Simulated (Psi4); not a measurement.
# r2SCAN/cc-pVDZ run of C2F4O (trifluoroacetyl fluoride)

Aim: the energy change on altering one bond length of C2F4O (trifluoroacetyl fluoride) at r2SCAN/cc-pVDZ, from 2 runs. 

Program for the calculation: Psi4 1.11.

## 1. The system as given

The species is C2F4O (7 atoms), meant as a singlet with charge 0. As SMILES, `O=C(F)C(F)(F)F`. The shape is that of a PBE0-D4/def2-TZVP optimisation.

Bond lengths: O1–C2 1.172 Å, C2–F3 1.326 Å, C2–C4 1.542 Å, C4–F5 1.330 Å, C4–F6 1.330 Å, C4–F7 1.318 Å. Angles: O1–C2–F3 124.0°, O1–C2–C4 126.4°, F3–C2–C4 109.5°, C2–C4–F5 109.8°, C2–C4–F6 109.8°, C2–C4–F7 110.2°, F5–C4–F6 108.7°, F5–C4–F7 109.1°, F6–C4–F7 109.1°.

## 2. Energy and gradient at r2SCAN/cc-pVDZ

Contents of run.py:

```python
import psi4

psi4.set_memory(2200000000)
psi4.set_num_threads(1)
psi4.set_output_file('run.log', False)

molecule = psi4.geometry("""
0 1
O
C 1 1.172007
F 2 1.325825 1 124.03639
C 2 1.54187 1 126.444 3 179.97826
F 4 1.329569 2 109.82491 1 120.48043
F 4 1.329637 5 108.69957 2 -120.14246
F 4 1.318381 5 109.13886 6 -118.93529
symmetry c1
""")

options = {'reference': 'rks', 'puream': True, 'e_convergence': 1e-09, 'd_convergence': 1e-08, 'scf_type': 'pk', 'dft_radial_points': 99, 'dft_spherical_points': 590}
psi4.set_options(options)

result, w = psi4.gradient('r2scan/cc-pVDZ', return_wfn=True)
psi4.oeprop(w, 'QUADRUPOLE', 'MAYER_INDICES', 'WIBERG_LOWDIN_INDICES', title='R2SCAN')
print('gradient / Eh bohr^-1')
print(result.np.round(6))
print(f'energy = {w.energy():.10f} Eh')
```

On the command line:

```
$ python run.py
```

run.log:

```text
[...]
  Running in c1 symmetry.
[...]
  Nuclear repulsion =  336.982293346171559
[...]
  Multiplicity = 1
[...]
  Nalpha       = 28
  Nbeta        = 28
[...]
    Number of basis functions: 98
[...]
   @RKS iter   1:  -550.46037742310466   -4.55410e-02   6.59397e-03 DIIS/ADIIS
[...]
   @RKS iter  12:  -550.60369539854105    0.00000e+00   8.93020e-09 DIIS
[...]
  @RKS Final Energy:  -550.60369539854105
   => Energetics <=
    Nuclear Repulsion Energy =            336.9822933461715593
    One-Electron Energy =               -1432.2263343712036203
    Two-Electron Energy =                 605.7677408416741400
    DFT Exchange-Correlation Energy =     -61.1273952151832916
    Empirical Dispersion Energy =           0.0000000000000000
    VV10 Nonlocal Energy =                  0.0000000000000000
    Total Energy =                       -550.6036953985410491
[...]
  -Total Gradient:
     Atom            X                  Y                   Z
    ------   -----------------  -----------------  -----------------
       1        0.000005700675    -0.000383893712     0.025498599047
       2       -0.000000075942    -0.013571816110    -0.015826159799
       3       -0.000005323509     0.012187266612    -0.009899165695
       4        0.000008210196     0.011513400498     0.007770721413
       5        0.010203587547     0.000536400863    -0.007871599704
       6       -0.010246410051     0.000501519346    -0.007805451559
       7        0.000033691480    -0.010674298696     0.007903117847
[...]
 Multipole Moments:
 ------------------------------------------------------------------------------------
     Multipole            Electronic (a.u.)      Nuclear  (a.u.)        Total (a.u.)
 ------------------------------------------------------------------------------------
 L = 1.  Multiply by 2.5417464519 to convert [e a0] to [Debye]
 Dipole X            :          0.0002494           -0.0005782           -0.0003288
 Dipole Y            :          0.7496348           -0.7227778            0.0268570
 Dipole Z            :          1.9463355           -1.6645755            0.2817600
 Magnitude           :                                                    0.2830373
 L = 2.  Multiply by 1.3450342976 to convert [e a0^2] to [Debye ang]
 Quadrupole XX       :       -100.5435232           75.0338970          -25.5096262
 Quadrupole XY       :         -0.0365655            0.0363088           -0.0002567
[...]
```

Standard output:

```text
gradient / Eh bohr^-1
[[ 6.0000e-06 -3.8400e-04  2.5499e-02]
 [-0.0000e+00 -1.3572e-02 -1.5826e-02]
 [-5.0000e-06  1.2187e-02 -9.8990e-03]
 [ 8.0000e-06  1.1513e-02  7.7710e-03]
 [ 1.0204e-02  5.3600e-04 -7.8720e-03]
 [-1.0246e-02  5.0200e-04 -7.8050e-03]
 [ 3.4000e-05 -1.0674e-02  7.9030e-03]]
energy = -550.6036953985 Eh
```

Wall time 36 s (1 thread of Intel Xeon 6975P-C (Granite Rapids), shared host); peak memory 1.1 GiB.

## 3. The distorted shape: the energy at r2SCAN/cc-pVDZ

Contents of c2f4o.inp:

```
memory 2200 mb

molecule {
  0 1
  O      0.697396    -1.519693     0.795152
  C     -0.274804    -0.921633     0.529162
  F     -1.500624    -1.324533     0.833872
  C     -0.345634     0.428327    -0.212428
  F     -1.061664     0.294747    -1.324728
  F     -0.928114     1.338057     0.562842
  F      1.230750     0.963590    -0.619810
  units angstrom
  symmetry c1
}

set globals {
  basis                cc-pVDZ
  puream               true
  e_convergence        1e-09
  d_convergence        1e-08
  scf_type             pk
  dft_radial_points    99
  dft_spherical_points 590
}

energy_value, wavefunction = energy("r2scan", return_wfn=True)
oeprop(wavefunction, "LOWDIN_CHARGES", "MAYER_INDICES", "WIBERG_LOWDIN_INDICES", title="R2SCAN")
```

On the command line:

```
$ psi4 -n 1 c2f4o.inp c2f4o.out
```

c2f4o.out:

```text
[...]
  Running in c1 symmetry.
[...]
  Nuclear repulsion =  323.089074049314149
[...]
  Multiplicity = 1
[...]
  Nalpha       = 28
  Nbeta        = 28
[...]
    Number of basis functions: 98
[...]
   @RKS iter   1:  -550.37903439933450   -3.15471e-01   7.05188e-03 DIIS/ADIIS
[...]
   @RKS iter  12:  -550.55056959644207   -5.00222e-12   6.61903e-09 DIIS
[...]
    Orbital Energies [Eh]
    ---------------------
    Doubly Occupied:
       1A    -24.599596     2A    -24.599575     3A    -24.586760
       4A    -24.500096     5A    -19.033818     6A    -10.342487
       7A    -10.264294     8A     -1.313901     9A     -1.270104
      10A     -1.247766    11A     -1.100033    12A     -1.090208
      13A     -0.759706    14A     -0.645941    15A     -0.595416
      16A     -0.593582    17A     -0.547166    18A     -0.511578
      19A     -0.491403    20A     -0.471293    21A     -0.451874
      22A     -0.432466    23A     -0.423174    24A     -0.392917
      25A     -0.390439    26A     -0.340860    27A     -0.339971
      28A     -0.317279
[...]
  @RKS Final Energy:  -550.55056959644207
   => Energetics <=
    Nuclear Repulsion Energy =            323.0890740493141493
    One-Electron Energy =               -1404.5686351126753380
    Two-Electron Energy =                 591.8837927803998582
    DFT Exchange-Correlation Energy =     -60.9548013134807292
    Empirical Dispersion Energy =           0.0000000000000000
    VV10 Nonlocal Energy =                  0.0000000000000000
    Total Energy =                       -550.5505695964420738
[...]
 Multipole Moments:
 ------------------------------------------------------------------------------------
     Multipole            Electronic (a.u.)      Nuclear  (a.u.)        Total (a.u.)
 ------------------------------------------------------------------------------------
 L = 1.  Multiply by 2.5417464519 to convert [e a0] to [Debye]
 Dipole X            :         -1.6655846            0.8606886           -0.8048960
 Dipole Y            :          1.3497387           -1.4041349           -0.0543962
 Dipole Z            :         -0.6334465            0.7191803            0.0857338
 Magnitude           :                                                    0.8112748
[...]
```

Run time: 26 s. Hardware: 1 thread of Intel Xeon 6975P-C (Granite Rapids), shared host; peak memory 1.1 GiB.

## 4. Summary of results

Level: r2SCAN/cc-pVDZ.

```
                                                         quantity          value
                                        first shape: total energy  -550.60370 Eh
                                       first shape: dipole moment         0.72 D
                                         first shape: HOMO energy       -8.34 eV
                                         first shape: LUMO energy       -2.38 eV
                                       first shape: HOMO–LUMO gap        5.95 eV
                            first shape: largest force on an atom     1.311 eV/Å
                                    distorted shape: total energy  -550.55057 Eh
                                   distorted shape: dipole moment         2.06 D
                                     distorted shape: HOMO energy       -8.63 eV
                                     distorted shape: LUMO energy       -2.78 eV
                                   distorted shape: HOMO–LUMO gap        5.85 eV
energy change with the C4–F7 bond stretched from 1.318 to 1.714 Å       1.446 eV
```

With the C4–F7 bond stretched from 1.318 to 1.714 Å the energy rises by 1.45 eV (33 kcal/mol). The first shape isn't relaxed at this level, so the change isn't measured from a minimum. The largest force (first shape) is 1.31 eV/Å: the shape isn't a stationary point for this species at this level.
